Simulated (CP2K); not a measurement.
# C3H4F2Si (SMILES C#C[SiH](F)CF): GFN2-xTB

What is the energy difference between two shapes of C3H4F2Si at GFN2-xTB? 

The calculation is run with CP2K 2026.2.

1 further run of the same task is left out (it didn't finish).

## Step 1: The system as given

C3H4F2Si has 10 atoms, charge 0, and is taken as a singlet. As SMILES, `C#C[SiH](F)CF`. The shape is that of a GFN2-xTB optimisation. This is one conformer, not always the lowest.

Bond lengths: C1–C2 1.203 Å, C2–Si3 1.844 Å, Si3–F4 1.616 Å, Si3–C5 1.916 Å, C5–F6 1.381 Å, C1–H7 1.052 Å, Si3–H8 1.452 Å, C5–H9 1.095 Å, C5–H10 1.094 Å. Some angles: C1–C2–Si3 178.6°, C2–Si3–F4 108.3°, C2–Si3–C5 109.8°, F4–Si3–C5 103.8°, Si3–C5–F6 111.4°, C2–C1–H7 179.4°, C2–Si3–H8 114.0°, F4–Si3–H8 106.4°, C5–Si3–H8 113.9°, Si3–C5–H9 112.0°.

## Step 2: The energy at GFN2-xTB

File molecule.xyz:

```xyz
10

C      1.533440     0.028570     2.154220
C      0.734240    -0.277330     1.309270
Si    -0.505950    -0.703740     0.012890
F      0.003710    -2.028200    -0.759820
C     -0.511320     0.644310    -1.347990
F     -1.042280     1.830390    -0.880330
H      2.238650     0.287940     2.890880
H     -1.823950    -1.015520     0.537450
H     -1.121850     0.354440    -2.208900
H      0.495310     0.879160    -1.707650
```

File run.inp:

```
&GLOBAL
   PROJECT run
   RUN_TYPE ENERGY
   PRINT_LEVEL MEDIUM
&END GLOBAL

&FORCE_EVAL
   METHOD QUICKSTEP
   &DFT
      &QS
         METHOD XTB
         EPS_DEFAULT 1.0E-10
         &XTB
            GFN_TYPE TBLITE
            &TBLITE
               METHOD GFN2
            &END TBLITE
            CHECK_ATOMIC_CHARGES F
         &END XTB
      &END QS
      &POISSON
         PERIODIC NONE
         POISSON_SOLVER ANALYTIC
      &END POISSON
      ! SCF settings
      &SCF
         SCF_GUESS ATOMIC
         EPS_SCF 1.0E-06
         MAX_SCF 150
         ADDED_MOS 8
         &DIAGONALIZATION
            ALGORITHM STANDARD
         &END DIAGONALIZATION
         &MIXING
            METHOD DIRECT_P_MIXING
            ALPHA 0.4
         &END MIXING
         &SMEAR ON
            METHOD FERMI_DIRAC
            ELECTRONIC_TEMPERATURE [K] 300
         &END SMEAR
      &END SCF
      ! extra output
      &PRINT
         &MOMENTS
            PERIODIC F
            REFERENCE COM
            MAX_MOMENT 1
         &END MOMENTS
         &MO ON
            ENERGIES T
            OCCUPATION_NUMBERS T
            NDIGITS 6
            &EACH
               QS_SCF 0
            &END EACH
            ADD_LAST NUMERIC
         &END MO
         &HIRSHFELD OFF
         &END HIRSHFELD
      &END PRINT
   &END DFT
   &SUBSYS
      &CELL
         ABC 12.1 11.9 13.1
         PERIODIC NONE
      &END CELL
      &TOPOLOGY
         COORD_FILE_NAME molecule.xyz
         COORD_FILE_FORMAT XYZ
         &CENTER_COORDINATES
         &END CENTER_COORDINATES
      &END TOPOLOGY
   &END SUBSYS
&END FORCE_EVAL
```

Started as:

```bash
$ OMP_NUM_THREADS=1 cp2k.psmp -i run.inp -o run.out
```

Output:

```text
CP2K| version string:                                       CP2K version 2026.2
[...]
 GLOBAL| Method name                                                        CP2K
[...]
 GLOBAL| Run type                                                         ENERGY
[...]
                             - Atoms:                                         10
[...]
                             - Spherical basis functions:                     33
[...]
 Number of electrons:                                                         34
[...]
  *** SCF run converged in    19 steps ***
[...]
  Fermi energy:                                                -0.26835458441478
[...]
 TB_DIPOLE| Moment [Debye]          0.45441696      -0.94533362       1.31086395
 TB_DIPOLE| Derivative [a.u.]       0.00000000       0.00000000       0.00000000
[...]
 ENERGY| Total FORCE_EVAL ( QS ) energy [hartree]            -19.629806149670284
[...]
```

Run time: 1.6 s. Hardware: 1 thread of Intel Xeon Platinum 8259CL at 2.50GHz (Skylake/Cascade Lake), shared host; peak memory 0.19 GiB.

## Step 3: The distorted shape at the same level

File molecule.xyz:

```xyz
10

C      1.512789     0.018766     2.141386
C      0.719380    -0.286043     1.301078
Si    -0.520303    -0.702418     0.036257
F      0.010047    -2.017256    -0.806859
C     -0.518924     0.649075    -1.326953
F     -1.024822     1.839904    -0.887113
H      2.217888     0.285359     2.896983
H     -1.829818    -1.017415     0.524106
H     -1.113487     0.351862    -2.195049
H      0.523476     0.867571    -1.715904
```

File qs.inp:

```
&FORCE_EVAL
    METHOD QUICKSTEP
    &DFT
        CHARGE 0
        MULTIPLICITY 1
        ! Quickstep
        &QS
            METHOD XTB
            EPS_DEFAULT 1.0E-10
            &XTB
                GFN_TYPE TBLITE
                &TBLITE
                    METHOD GFN2
                &END TBLITE
                CHECK_ATOMIC_CHARGES F
            &END XTB
        &END QS
        &POISSON
            PERIODIC NONE
            POISSON_SOLVER ANALYTIC
        &END POISSON
        ! SCF settings
        &SCF
            SCF_GUESS ATOMIC
            EPS_SCF 1.0E-06
            MAX_SCF 150
            ADDED_MOS 8
            &DIAGONALIZATION
                ALGORITHM STANDARD
            &END DIAGONALIZATION
            &MIXING
                METHOD DIRECT_P_MIXING
                ALPHA 0.4
            &END MIXING
            &SMEAR ON
                METHOD FERMI_DIRAC
                ELECTRONIC_TEMPERATURE [K] 300
            &END SMEAR
        &END SCF
        ! extra output
        &PRINT
            &MOMENTS
                PERIODIC F
                REFERENCE COM
                MAX_MOMENT 1
            &END MOMENTS
            &MO ON
                ENERGIES T
                OCCUPATION_NUMBERS T
                NDIGITS 6
                &EACH
                    QS_SCF 0
                &END EACH
                ADD_LAST NUMERIC
            &END MO
            &HIRSHFELD OFF
            &END HIRSHFELD
        &END PRINT
    &END DFT
    ! structure
    &SUBSYS
        &CELL
            ABC [angstrom] 12 11.9 13.1
            PERIODIC NONE
        &END CELL
        &TOPOLOGY
            COORD_FILE_NAME molecule.xyz
            COORD_FILE_FORMAT XYZ
            &CENTER_COORDINATES
            &END CENTER_COORDINATES
        &END TOPOLOGY
    &END SUBSYS
&END FORCE_EVAL
&GLOBAL
    PROJECT qs
    RUN_TYPE ENERGY
    PRINT_LEVEL MEDIUM
&END GLOBAL
```

Started as:

```bash
$ OMP_NUM_THREADS=1 cp2k.psmp -i qs.inp -o qs.out
```

Output:

```text
CP2K| version string:                                       CP2K version 2026.2
[...]
 GLOBAL| Method name                                                        CP2K
[...]
 GLOBAL| Run type                                                         ENERGY
[...]
                             - Atoms:                                         10
[...]
                             - Spherical basis functions:                     33
[...]
 Number of electrons:                                                         34
[...]
  *** SCF run converged in    19 steps ***
[...]
  Fermi energy:                                                -0.27130787229445
[...]
 TB_DIPOLE| Moment [Debye]          0.32371886      -0.82920333       1.59352925
 TB_DIPOLE| Derivative [a.u.]       0.00000000       0.00000000       0.00000000
[...]
 ENERGY| Total FORCE_EVAL ( QS ) energy [hartree]            -19.627573816554730
[...]
```

Wall time 1.6 s (1 thread of Intel Xeon Platinum 8259CL at 2.50GHz (Skylake/Cascade Lake), shared host); peak memory 0.19 GiB.

## Step 4: Outcome

Level: GFN2-xTB.

```
                                                  quantity         value
                                 first shape: total energy  -19.62981 Eh
    first shape: dipole moment (from atomic charges alone)        1.68 D
                                  first shape: HOMO energy     -11.36 eV
                                  first shape: LUMO energy      -6.42 eV
                                first shape: HOMO–LUMO gap       4.93 eV
                             distorted shape: total energy  -19.62757 Eh
distorted shape: dipole moment (from atomic charges alone)        1.83 D
                              distorted shape: HOMO energy     -11.33 eV
                              distorted shape: LUMO energy      -6.50 eV
                            distorted shape: HOMO–LUMO gap       4.83 eV
                    energy change with the atoms displaced      0.061 eV
```

In words: With the atoms displaced the energy rises by 0.06 eV (5.9 kJ/mol). The dipole (first shape) comes from point charges on the atoms alone, without atomic dipoles, so it is partial. The dipole (distorted shape) comes from point charges on the atoms alone, without atomic dipoles, so it is partial.
